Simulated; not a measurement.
**GeNH₂ (doublet): inputs that go wrong at angle N2–Ge1–H3 = 124.9°**

3 inputs are run for GeNH₂ (doublet) as typed; the log has to tell whether the result can be used and what must change.

Method: the settings change from run to run; program: unnamed code, Gaussian basis.

28 further runs of the same task are left out: 1 for a mislabelled method, 12 for a known fault of the program, 12 that didn't finish, 3 set aside as unsound or not needed.

**1. The system**

The geometry derives from a PBE0/def2-TZVP stationary point (not a proven minimum). One angle is set to the value named; bond lengths are kept. No spin-orbit coupling is included. The filled d shell of Ge may be among the frozen orbitals whatever the setting's name suggests; the logs give the count.

4 atoms, charge 0, spin multiplicity 2.

Atoms are counted from 1 here; the program's logs count them from 0.

Bond lengths: Ge1–N2 1.713 Å, Ge1–H3 1.581 Å, N2–H4 1.013 Å. Angles: N2–Ge1–H3 124.9°, Ge1–N2–H4 127.4°.

**2. Input 1**

in.yaml reads:

```yaml
crystal:
  periodic: [false, false, false]
  atoms:
    - {symbol: Ge, position_ang: [0.000000, -0.001068, 0.286814]}
    - {symbol: N, position_ang: [0.000000, -0.028034, -1.425761]}
    - {symbol: H, position_ang: [0.000000, 1.309636, 1.170825]}
    - {symbol: H, position_ang: [0.000000, -0.843114, -2.028000]}
basis:
  gaussian: {orbitals: cc-pVDZ}
magnetization: {spin_polarized: false, initial_magnetization: 1}
correlation: {method: fic_mrcisd_q, electrons: outside_noble_gas}
```

Command:

```console
$ dft run in.yaml --threads 1 --pin off --events-out ev --progress --plain --max-ram 2393MiB
```

Log:

```text
Error: this correlation method needs an active space: name one as the reference
```

Wall time 0.03 s (1 thread of Arm Neoverse V2, shared host).

What is wrong: The run was refused. This method needs an active space and has none. Cure: add an active_space block.

**3. Input 2**

in.yaml reads:

```yaml
crystal:
  periodic: [false, false, false]
  atoms:
    - {symbol: Ge, position_ang: [0.000000, -0.001068, 0.286814]}
    - {symbol: N, position_ang: [0.000000, -0.028034, -1.425761]}
    - {symbol: H, position_ang: [0.000000, 1.309636, 1.170825]}
    - {symbol: H, position_ang: [0.000000, -0.843114, -2.028000]}
basis:
  gaussian: {orbitals: cc-pVDZ}
magnetization: {spin_polarized: false, initial_magnetization: 2}
hamiltonian: {xc: {name: B3LYP}}
correlation: {method: ccsd, electrons: outside_noble_gas}
scf: {omitted_lower_state_checks: [cluster_reference]}
output: {forces: true}
```

Launched as before.

Log:

```text
Error: a molecule whose nuclei and cores have a total charge of 41 cannot have a net charge of 0 together with 2 unpaired electrons
```

Wall time 0.03 s (1 thread of Arm Neoverse V2, shared host).

**Diagnosis.** The run was refused. The number of unpaired electrons doesn't fit the electron count. Cure: make charge and initial_magnetization agree.

**4. Input 3**

in.yaml reads:

```yaml
crystal:
  periodic: [false, false, false]
  atoms:
    - {symbol: Ge, position_ang: [0.000000, -0.001068, 0.286814]}
    - {symbol: N, position_ang: [0.000000, -0.028034, -1.425761]}
    - {symbol: H, position_ang: [0.000000, 1.309636, 1.170825]}
    - {symbol: H, position_ang: [0.000000, -0.843114, -2.028000]}
basis:
  gaussian: {orbitals: cc-pVDZ}
correlation: {method: fic_mrcisd_q, electrons: valence, active_space: {window: {electrons: 3, orbitals: 3}}}
accuracy: high
magnetization: {spin_polarized: true, initial_magnetization: 1}
```

Launched as before.

Log:

```text
Error: invalid value for `correlation.active_space`: it starts from restricted Hartree–Fock orbitals; set hamiltonian.xc: hf without magnetization.spin_polarized
```

It took 0.03 s on 1 thread of Arm Neoverse V2, shared host.

**Diagnosis.** The run was refused. An active space is asked on unrestricted orbitals. Fix: drop spin_polarized: true.

**5. Summary**

```
input                   level    ended                                                            cause    time
    1  'fic_mrcisd_q'/cc-pVDZ  refused                   this method needs an active space and has none  0.03 s
    2            CCSD/cc-pVDZ  refused  the number of unpaired electrons doesn't fit the electron count  0.03 s
    3   MRCISD+Q(3,3)/cc-pVDZ  refused                an active space is asked on unrestricted orbitals  0.03 s
```

3 refused.
